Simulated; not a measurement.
# In4SbN3: the cell at several levels of theory

Cell and atoms of In4SbN3, ordered on the zincblende lattice (Cm) with 8 atoms a cell are relaxed in turn with PBE and r2SCAN. This is a trial cell built on a prototype, not taken from a measured structure, and it needn't be the compound's ground state.

Program: an electronic-structure code. PAW datasets, plane waves, zero pressure. (Calculated; spin-unpolarised; the phase may be known or hypothetical.)

## 1. The structure to begin with

This is the cell as the run starts from it, not yet at rest; its lengths are not the crystal's.

Space group Cm (No. 8), monoclinic; conventional cell a = 11.963 Å, b = 3.607 Å, c = 6.248 Å, β = 100.0°, 16.59 Å³ an atom. 

Structure file:

```cif
data_structure
_symmetry_space_group_name_H-M 'Cm'
_symmetry_Int_Tables_number 8
_cell_length_a 11.9633
_cell_length_b 3.6071
_cell_length_c 6.2476
_cell_angle_alpha 90.000
_cell_angle_beta 100.025
_cell_angle_gamma 90.000
_cell_volume 265.49
loop_
_atom_site_label
_atom_site_type_symbol
_atom_site_symmetry_multiplicity
_atom_site_Wyckoff_symbol
_atom_site_fract_x
_atom_site_fract_y
_atom_site_fract_z
_atom_site_occupancy
N1 N 2 a 0.00000 0.00000 0.00000 1
N2 N 2 a 0.00000 0.50000 0.50000 1
N3 N 2 a 0.25000 0.00000 0.75000 1
Sb1 Sb 2 a 0.25000 0.50000 0.25000 1
In1 In 2 a 0.06250 0.50000 0.18750 1
In2 In 2 a 0.06250 0.00000 0.68750 1
In3 In 2 a 0.31250 0.50000 0.93750 1
In4 In 2 a 0.31250 0.00000 0.43750 1
```

## 2. PBE: cell and atoms

Contents of input.yaml:

```yaml
crystal:
  lattice:
    - [5.981661777, -1.8035388852, 0.0]
    - [5.981661777, 1.8035388852, 0.0]
    - [-1.0875748685, 0.0, 6.1522525168]
  atoms:
    - { symbol: "N", position: [0.0, 0.0, 0.0] }
    - { symbol: "N", position: [0.5, 0.5, 0.5] }
    - { symbol: "N", position: [0.75, 0.75, 0.25] }
    - { symbol: Sb, position: [0.25, 0.25, 0.75] }
    - { symbol: In, position: [0.4375, 0.4375, 0.8125] }
    - { symbol: In, position: [0.9375, 0.9375, 0.3125] }
    - { symbol: In, position: [0.1875, 0.1875, 0.0625] }
    - { symbol: In, position: [0.6875, 0.6875, 0.5625] }
kpoints:
  mp_grid: { grid: [6, 6, 4] }
hamiltonian:
  xc: pbe
scf:
  occupations: { method: fermi_dirac, width: 0.02 }
relax:
  f_tol: 0.005
  cell: {}
```

Run with:

```console
$ dft run input.yaml --threads 4 --pin off --max-ram 6451MiB --backend cpu --events-out ev --progress --plain --runs-dir out
```

What it wrote (excerpt; [...] marks lines left out):

```text
Warning: RAYON_NUM_THREADS=4 ignored (pool sized by the plan → 4); use --threads N
[...]
Pseudopotentials: kind: paw
Pseudopotential: N, paw, valence charge 5, recommended cutoff 420 eV (normal), N.paw
Pseudopotential: Sb, paw, valence charge 15, recommended cutoff 420 eV (normal), Sb.paw
Pseudopotential: In, paw, valence charge 13, recommended cutoff 420 eV (normal), In.paw
Functional definition: PBE
[...]
Crystal: 8 atoms, lattice volume = 132.743 Å³
Basis set: ecut = 420 eV, 2571 PW (Γ), exchange–correlation on 90×90×90 points (8 copies of the dense FFT grid, shifted against one another)
Bands: 50, of which v1, the nominal top of the filled ones, is band 41 counted from 1 (40 counted from 0)
Symmetry: 2 space group operations
Space group: Cm (ITA 8), of the structure as read, at distance tolerance 5.1e-5 Å
k-points: 47 of 144 (time reversal used)
[...]
SCF iter   1: F=—  HF=-30017.088202 eV  |F-HF|=—  |Δ(HF+E_count)|=         —  Δρ=4.05e-3  dr2=1.63e-2  ethr=1.77e-3  ⟨swp⟩=7.7  Hψ=10804  notcnv=0  defer=5
[...]
relax step   1: F+E_penalty+E_count = -30017.08662942 eV  Δ(F+E_penalty+E_count) = +0.000e0 eV  max|allowed force component| = 1.133e1 eV/Å  Δτ_max = 0.0000 Å  P = +40.665 GPa  Ω = 132.743 Å³  (8 SCF iters, dr2 threshold 1.00e-7 eV, accepted)
[...]
  atom   4  Sb     0.00054397     0.00000000     0.00069343
  atom   5  In    -0.00087062     0.00000000     0.00036318
  atom   6  In    -0.00006475    -0.00000000    -0.00264310
  atom   7  In     0.00250962    -0.00000000    -0.00076782
  atom   8  In    -0.00071549    -0.00000000     0.00050351
[...]
--- Stress (GPa, compression-positive) ---
        0.013950       0.000000       0.007030
        0.000000      -0.000459      -0.000000
        0.007030      -0.000000       0.009459
  P = ⅓ Tr σ = 0.0076 GPa (0.076 kbar)
--- Relaxed structure (11 steps of the walk, 11 accepted, 2 SCFs on fresh bases) ---
  F+E_penalty+E_count = -30025.55720850 eV   max|allowed force component| = 2.643e-3 eV/Å   (the final SCF, on the basis selected at the relaxed cell)
  cell:  # Å, volume = 159.9735 Å³
    - [6.433283252650012, -1.8450701699136867, 0.06206077355653748]
    - [6.433283252650012, 1.8450701699136867, 0.06206077355653748]
    - [-1.1058571821380878, 0.0, 6.727973667311397]
  atoms:
    - { symbol: N, position: [0.009162022147757852, 0.009162022147757852, 0.02530388668675724] }
    - { symbol: N, position: [0.4880958882216413, 0.4880958882216413, 0.4857421210606892] }
    - { symbol: N, position: [0.7486986187517233, 0.7486986187517233, 0.24928734156723373] }
    - { symbol: Sb, position: [0.2598195074936901, 0.2598195074936901, 0.7527129920064538] }
    - { symbol: In, position: [0.4789216995090198, 0.4789216995090198, 0.8305126882561097] }
    - { symbol: In, position: [0.9262708311577624, 0.9262708311577624, 0.31210764167298805] }
    - { symbol: In, position: [0.18247634536299084, 0.18247634536299084, 0.10337344581768614] }
    - { symbol: In, position: [0.6565550873554145, 0.6565550873554145, 0.490959882932082] }
```

Wall time 84 s (4 threads of Arm Neoverse V2, shared host); peak memory 0.67 GiB.


(Continued in part 2 of 2.)
